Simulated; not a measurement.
**Ti3C2: properties of a relaxed candidate**

Aim: for this structure of Ti3C2, see whether it has a gap, which orbitals make up the states near it and how charge is shared, tighten the relaxation, compute its phonons and get its elastic tensor.

Computed with an electronic-structure code (DFT PBE, scalar-relativistic, plane waves, PAW, unless a step's input says otherwise).

4 further runs of the same task are left out: 3 that didn't finish, 1 set aside as unsound or not needed.

### Step 1. The system as given

It takes space group R-3m (No. 166, trigonal). The conventional cell has a = 3.073 Å, b = 3.073 Å, c = 22.789 Å, α = 90.00°, β = 90.00°, γ = 120.00°. Around Ti (site symmetry 3m) lie 3 C at 2.07 Å. Ti (site symmetry -3m) has 6 C at 2.20 Å as nearest neighbours. C (site symmetry 3m) has 6 Ti at 2.07 to 2.20 Å as nearest neighbours.

Coordinates:

```
Ti C
1.0
     1.53641    0.88704    7.59649
    -1.53641    0.88704    7.59649
     0.00000   -1.77409    7.59649
Ti C
3 2
Cartesian
  0.0000 0.0000 9.9522
  0.0000 0.0000 12.8372
  0.0000 0.0000 0.0000
  0.0000 0.0000 16.4914
  0.0000 0.0000 6.2981
```

It is the end of an earlier relaxation with the same method, from a generated guess; it is a trial structure. At a tolerance of 0.05 Å it has space group R-3m (No. 166); it has 12.42 Å³/atom, an uncorrected energy of -0.70 eV/atom over the elements.

### Step 2. Static run: bands, density of states and charges

input.yaml

```yaml
crystal:
  lattice:
    - [1.5364052883, 0.8870440068, 7.596486]
    - [-1.5364052883, 0.8870440068, 7.596486]
    - [0.0, -1.7740880135, 7.596486]
  atoms:
    - { symbol: Ti, position: [0.436703, 0.436703, 0.436703] }
    - { symbol: Ti, position: [0.563297, 0.563297, 0.563297] }
    - { symbol: Ti, position: [0.0, 0.0, 0.0] }
    - { symbol: C, position: [0.72364, 0.72364, 0.72364] }
    - { symbol: C, position: [0.27636, 0.27636, 0.27636] }
basis:
  ecutwfc: 420
kpoints:
  mp_grid: { grid: [12, 12, 12] }
  band_path:
    path:
      - [[0.0, 0.0, 0.0], [0.5, 0.5, 0.5], [0.82424313, 0.17575687, 0.5]]
      - [[0.5, -0.17575687, 0.17575687], [0.5, 0.0, 0.0], [0.0, 0.0, 0.0], [0.33787843, -0.33787843, 0.0]]
      - [[0.66212157, 0.0, 0.33787843], [0.5, 0.0, 0.5], [0.0, 0.0, 0.0]]
    npoints: 14
hamiltonian:
  xc: pbe
scf:
  occupations: { method: gaussian, width: 0.1 }
  n_extra_bands: 12
output:
  forces: true
  stress: true
  eigenvalues: true
  populations: true
  dos: { projected: true, de: 0.02, nscf_kmesh: { grid: [15, 15, 15] } }
  bader: true
  write_density: true
  write_potential: true
  elf: true
  volumetric_format: npy
```

Command:

```
$ dft run input.yaml --threads 1 --pin off --max-ram 3072MiB --backend cpu --events-out ev --progress --plain --runs-dir out
```

The program printed:

```text
Warning: RAYON_NUM_THREADS=1 ignored (pool sized by the plan → 1); use --threads N
basis.fft_grid_basis auto: the FFT boxes are laid along the combinations [[1, -1, 0], [0, 1, 0], [0, -1, 1]] of the cell's own vectors, 3.073, 7.801 and 3.073 Å long. The dense box has 24×54×24 points. Along the cell's own vectors, as sized, it would have 54×54×54, 5.06 times as many. Of the 12 symmetry operations that the crystal satisfies within crystal.symmetry.tolerance (time reversal apart; of a slab, those that keep its plane) the dense box along the cell's own vectors carries 12, and the one as laid loses 8 of those. basis.fft_grid_basis: typed keeps the cell's own vectors: state it where this run's energies or levels are differenced outside the engine with another run's, or held beside a run that keeps those vectors. Those combinations have planes normal to reciprocal vector 3, as the cell's own vectors have. Each planar average written beside output.write_density, output.write_potential has a row for each plane of the box: 24. The volumetric files lie along those combinations, not along the cell's own vectors: a cube or XSF file states them, and fields.json those of NumPy files.
scf.n_extra_bands = 12 over 22 filled bands (N_el = 44.0): the run solves 34 bands
Engine: dft, aarch64-unknown-linux-gnu
Pseudopotentials: kind: paw
Pseudopotential: Ti, paw, valence charge 12, recommended cutoff 420 eV (normal), Ti.paw
Pseudopotential: C, paw, valence charge 4, recommended cutoff 420 eV (normal), C.paw
Functional definition: PBE
  parameter kappa = 0.804
  parameter beta = 0.06672455060314922
  exchange = pbe_x(kappa = kappa, mu = beta*pi^2/3)
  correlation = pbe_c(beta = beta)
Crystal: 5 atoms, lattice volume = 62.118 Å³
Basis set: ecut = 420 eV, 1201 PW (Γ), FFT grids on a1−a2, a2, −a2+a3, exchange–correlation on 48×108×48 points (8 copies of the dense FFT grid, shifted against one another)
Bands: 34, of which v1, the nominal top of the filled ones, is band 22 counted from 1 (21 counted from 0)
Symmetry: 12 space group operations
Space group: R-3m (ITA 166), of the structure as read, at distance tolerance 4.0e-5 Å
k-points: 189 of 1728
Non-local potential: Ti, projectors of the file, l = 0: 3, l = 1: 2, l = 2: 3, l = 3: 1
Non-local potential: C, projectors of the file, l = 0: 2, l = 1: 2, l = 2: 1
PAW form: soft (Blöchl's): semilocal exchange-correlation on the pseudo side does not see the compensation charge
PAW one-centre angular grid: Ti, 590 points (default); XC on 64 Gauss nodes
PAW one-centre angular grid: C, 110 points (default); XC on 64 Gauss nodes
Initial density: superposition of atomic densities (neutral atoms: chi_scale 0, normalization atom), corrected by the library's trained network
Initial wavefunctions: pseudopotential atomic-orbital guess
Functional: x = pbe(κ = 0.804, μ = 0.2195149727645171), c = pbe(β = 0.06672455060314922)
SCF iter   1: F=—  HF=-8004.409926 eV  |F-HF|=—  |Δ(HF+E_count)|=         —  Δρ=6.11e-3  dr2=1.85e-2  ethr=1.77e-3  ⟨swp⟩=5.2  Hψ=22294  notcnv=0
preconditioner: auto → Kerker (q_TF=auto, 2.576 Å⁻¹)  [metal: Δε(μ)=0.009 eV  Ē_g=7.080 eV  σ=0.100 eV  W_gap=0.05  n_scr=18 (ndim 8)  ℏωp=21.1 eV  f_vac=0.000  D(μ)=1.51/eV (n_scr^D=4)]
SCF iter   2: F=—  HF=-8004.408282 eV  |F-HF|=—  |Δ(HF+E_count)|=   1.64e-3  Δρ=3.61e-3  dr2=7.30e-3  ethr=4.20e-5  ⟨swp⟩=1.7  Hψ=8276  notcnv=0  defer=1
SCF iter   3: F=—  HF=-8004.408204 eV  |F-HF|=—  |Δ(HF+E_count)|=   7.85e-5  Δρ=7.10e-4  dr2=4.55e-4  ethr=1.66e-5  ⟨swp⟩=2.0  Hψ=6140  notcnv=0  defer=1
SCF iter   4: F=—  HF=-8004.408178 eV  |F-HF|=—  |Δ(HF+E_count)|=   2.54e-5  Δρ=2.06e-4  dr2=5.59e-5  ethr=1.03e-6  ⟨swp⟩=2.0  Hψ=6071  notcnv=0  defer=1
SCF iter   5: F=—  HF=-8004.408148 eV  |F-HF|=—  |Δ(HF+E_count)|=   3.00e-5  Δρ=4.59e-5  dr2=4.86e-6  ethr=1.27e-7  ⟨swp⟩=2.0  Hψ=6176  notcnv=0  defer=1
SCF iter   6: F=—  HF=-8004.408148 eV  |F-HF|=—  |Δ(HF+E_count)|=   4.67e-7  Δρ=1.36e-5  dr2=4.88e-7  ethr=1.11e-8  ⟨swp⟩=2.0  Hψ=6245  notcnv=0  defer=1
SCF iter   7: F=-8004.408148 eV  HF=-8004.408148 eV  |F-HF|=2.52e-8  |Δ(HF+E_count)|=   9.22e-8  Δρ=4.86e-6  dr2=3.63e-8  ethr=2.27e-10  ⟨swp⟩=11.0  Hψ=34805  notcnv=0
SCF 1 converged in 7 iterations: F = -8004.408148 eV  dr2 = 3.63e-8
NSCF: frozen V_eff on 101 k-points
NSCF: frozen V_eff on 344 k-points
SCF converged after 7 iterations
Free energy (F): -8004.408148 eV
Harris-Foulkes:  -8004.408148 eV  (|F-HF|=2.52e-8)
Internal energy: -8004.400290 eV  (E = F + TS)
E sigma→0 (E₀):  -8004.404219 eV
Entropy (-TS):   -0.007858 eV (-1.572 meV/atom)
Fermi energy:    13.430114 eV
--- Per-component energies (eV) ---
  E_band       = -434.202422
  E_kinetic    = 998.364156
  E_local      = -2914.045405  (includes V_loc(G=0)·N_el)
  E_nonlocal   = 73.039042
  E_hartree    = 1210.397906
  E_xc         = -392.152026
  E_vxc        = -489.915325  (∫ρ·V_xc dr)
  E_paw        = -3338.829509  (= ΣΔE_a)
  E_vpaw       = -522.442283  (= ΣTr[D̂ρ^β])
  E_aug_tail   = 0.000398  (compensation charges beyond the density's cutoff)
  E_ewald      = -3641.174851
  E_smearing   = -0.007858  (= −TS)
  E_closure    = 0.000000  (closes the sum)
  Σ components = -8004.408148   (vs F -8004.408148, Δ=0.00e0)
--- Forces (eV/Å), atoms counted from 1 ---
  atom   1  Ti    -0.00000000     0.00000000     0.00023082
  atom   2  Ti     0.00000000    -0.00000000    -0.00023082
  atom   3  Ti     0.00000000     0.00000000     0.00000000
  atom   4  C      0.00000000    -0.00000000    -0.00000377
  atom   5  C     -0.00000000     0.00000000     0.00000377
  max |Σ_I F_I| component: 3.94e-29 eV/Å
--- Stress (GPa, compression-positive) ---
       -0.003649       0.000000      -0.000000
        0.000000      -0.003649      -0.000000
       -0.000000      -0.000000      -0.006113
  P = ⅓ Tr σ = -0.0045 GPa (-0.045 kbar)
--- Band table (eV; the first three rows and the last of 189) ---
  k-point 0: bands = ["-43.5368", "-43.5049", "-43.3498", "-20.0164", "-20.0135", "-19.5965", "-19.5965", "-19.5751", "-19.5751", "-19.5356", "-19.4330", "-19.4330", "1.3299", "2.8663", "7.5161", "10.4070", "10.4070", "10.5823", "11.2803", "11.5741", "11.5741", "13.6773", "13.8526", "13.8526", "14.7380", "14.7380", "14.9740", "14.9740", "16.0509", "16.0509", "16.8115", "17.2237", "18.3338", "18.3338"]
  k-point 1: bands = ["-43.5331", "-43.5019", "-43.3472", "-20.0230", "-19.9962", "-19.6207", "-19.6053", "-19.6021", "-19.5820", "-19.5309", "-19.4545", "-19.4368", "1.4475", "2.9099", "7.6738", "10.1250", "10.4517", "10.7617", "10.9670", "11.5440", "11.6565", "13.6137", "13.7145", "13.9624", "14.6413", "14.6528", "15.0021", "15.1039", "15.9931", "16.0675", "17.0878", "17.2475", "18.3181", "18.3939"]
  k-point 2: bands = ["-43.5231", "-43.4938", "-43.3401", "-20.0236", "-19.9680", "-19.6863", "-19.6731", "-19.6175", "-19.6008", "-19.5324", "-19.5116", "-19.4473", "1.7789", "3.0237", "8.1065", "9.7254", "10.3985", "10.5505", "10.8749", "11.4638", "11.6786", "13.1553", "13.7339", "14.2698", "14.3667", "14.6557", "15.1145", "15.2437", "16.0675", "16.1202", "17.1752", "17.7681", "18.2249", "18.5151"]
  k-point 188: bands = ["-43.5277", "-43.5153", "-43.3484", "-20.1423", "-19.8250", "-19.5985", "-19.5916", "-19.5916", "-19.5805", "-19.5805", "-19.4324", "-19.4324", "1.3984", "2.7388", "7.8934", "9.7106", "10.4122", "10.4122", "11.5538", "11.5538", "11.7149", "13.8270", "13.8270", "13.9258", "14.8437", "14.8437", "15.0703", "15.0703", "15.8438", "15.8438", "16.8347", "17.3809", "18.4326", "18.4326"]
--- Löwdin populations: 5 sites ---
  site symbol       q [e]
     0     Ti     11.4286
     1     Ti     11.4286
     2     Ti     11.2185
     3      C      4.8312
     4      C      4.8312
  spilling = 0.005957 (of n_electrons = 44.000000)
--- Bader charges: 5 sites ---
  site symbol  charge [e]  shift [e]
     0     Ti      1.0881     0.0001
     1     Ti      1.0881     0.0001
     2     Ti      1.6391     0.0008
     3      C     -1.9076     0.0003
     4      C     -1.9076     0.0003
  estimated error of the sums over rays = 6.8e-4 e
```

Run time: 1.7 min. Hardware: 1 thread of Arm Neoverse V1, shared host; peak memory 0.68 GiB.

By site:

| atom | Löwdin electrons | Bader charge (e) | Bader volume (Å³) |
| --- | --- | --- | --- |
| Ti1 | 11.43 | +1.09 | 13.9 |
| Ti2 | 11.43 | +1.09 | 13.9 |
| Ti3 | 11.22 | +1.64 | 8.3 |
| C4 | 4.83 | -1.91 | 13.1 |
| C5 | 4.83 | -1.91 | 13.1 |

The Löwdin counts miss 0.26 of the 44 electrons, which the atomic orbitals do not span, so they are no charges.

bands.tsv at the labelled points (eV, zero at the Fermi level; the bands nearest the Fermi level):

```tsv
point	band 19	band 20	band 21	band 22	band 23	band 24	band 25	band 26
Γ	-2.15	-1.86	-1.86	0.25	0.42	0.42	1.31	1.31
T	-1.88	-1.88	-1.72	0.40	0.40	0.50	1.41	1.41
H2	-2.86	-2.85	-0.73	-0.70	0.70	0.86	0.91	2.15
H0	-2.86	-2.85	-0.73	-0.70	0.70	0.86	0.91	2.15
L	-3.04	-1.90	-1.76	-1.04	0.31	1.91	2.03	2.27
Γ	-2.15	-1.86	-1.86	0.25	0.42	0.42	1.31	1.31
S0	-2.86	-2.85	-0.72	-0.69	0.70	0.84	0.89	2.16
S2	-2.86	-2.85	-0.72	-0.69	0.70	0.84	0.89	2.16
F	-2.94	-2.02	-1.84	-1.07	0.57	1.81	2.01	2.45
Γ	-2.15	-1.86	-1.86	0.25	0.42	0.42	1.31	1.31
```

Counts of states by energy window (eV from the Fermi level), total and by projection:

```
from  to  total  Ti 3d  C 2p
  -8  -7   0.00   0.00  0.00
  -7  -6   0.00   0.00  0.00
  -6  -5   0.87   0.27  0.42
  -5  -4   2.62   0.76  1.40
  -4  -3   3.63   1.44  1.87
  -3  -2   4.67   2.15  2.33
  -2  -1   2.29   1.54  0.31
  -1   0   1.90   1.67  0.09
   0   1   3.78   3.37  0.19
   1   2   4.12   3.75  0.19
   2   3   6.62   5.97  0.40
   3   4   4.02   2.97  0.79
```

The solved bands begin to run out at 4.9 eV, so nothing above is shown.

Below -8 eV lie 28 or so more states.

The maps below are laid out on this run's own conventional cell (a, b, c = 3.073, 3.073, 22.789 Å).

Density in a lattice plane of the grid's cell (edges 3.07 and 22.79 Å, at 0.000 of the third edge), which holds Ti and C.

Values in e/Å³, 12 rows by 6 columns:
```
 0.15  0.19  0.39  0.64  0.39  0.19
 0.10  0.10  0.11  0.11  0.11  0.10
 1.17  0.78  0.39  0.35  0.40  0.78
 0.22  0.21  0.32  0.58  0.32  0.21
 6.08  2.29  0.40  0.38  0.40  2.29
 0.12  0.12  0.11  0.10  0.11  0.12
 6.08  2.29  0.40  0.38  0.40  2.29
 0.22  0.21  0.32  0.58  0.32  0.21
 1.17  0.78  0.40  0.35  0.39  0.78
 0.10  0.10  0.11  0.11  0.11  0.10
 0.15  0.19  0.39  0.64  0.39  0.19
10.13  5.12  0.35  0.20  0.35  5.12
```
Columns run along the first of these edges and rows up along the second, over one cell in 6 and 12 even steps from the bottom left corner. Atoms in the plane (fractional): Ti at (0.00, 0.44), Ti at (1.00, 0.56), Ti at (0.00, 0.00), C at (1.00, 0.72), C at (1.00, 0.28).

ELF in the same plane.

Ten even steps from '0' (0.00) to '9' (0.77):
```
128982
321212
863236
431113
993139
894149
321212
326962
381318
126862
381318
326962
321212
894149
993139
431113
863236
321212
128982
071217
```
Columns run along the first of these edges and rows up along the second, over one cell in 6 and 20 even steps from the bottom left corner. Atoms in the plane (fractional): Ti at (0.00, 0.44), Ti at (1.00, 0.56), Ti at (0.00, 0.00), C at (1.00, 0.72), C at (1.00, 0.28).

Both are smooth fields of the valence electrons: close to the nuclei they are not physical.

The highest ELF values outside the cores: 0.80 beside C, off the lines to its neighbours, 0.7 Å from C; 0.80 in the shell around C, 0.7 Å from C; 0.67 between the atoms, 2.2 Å from Ti.

[end of part 1 of 3]
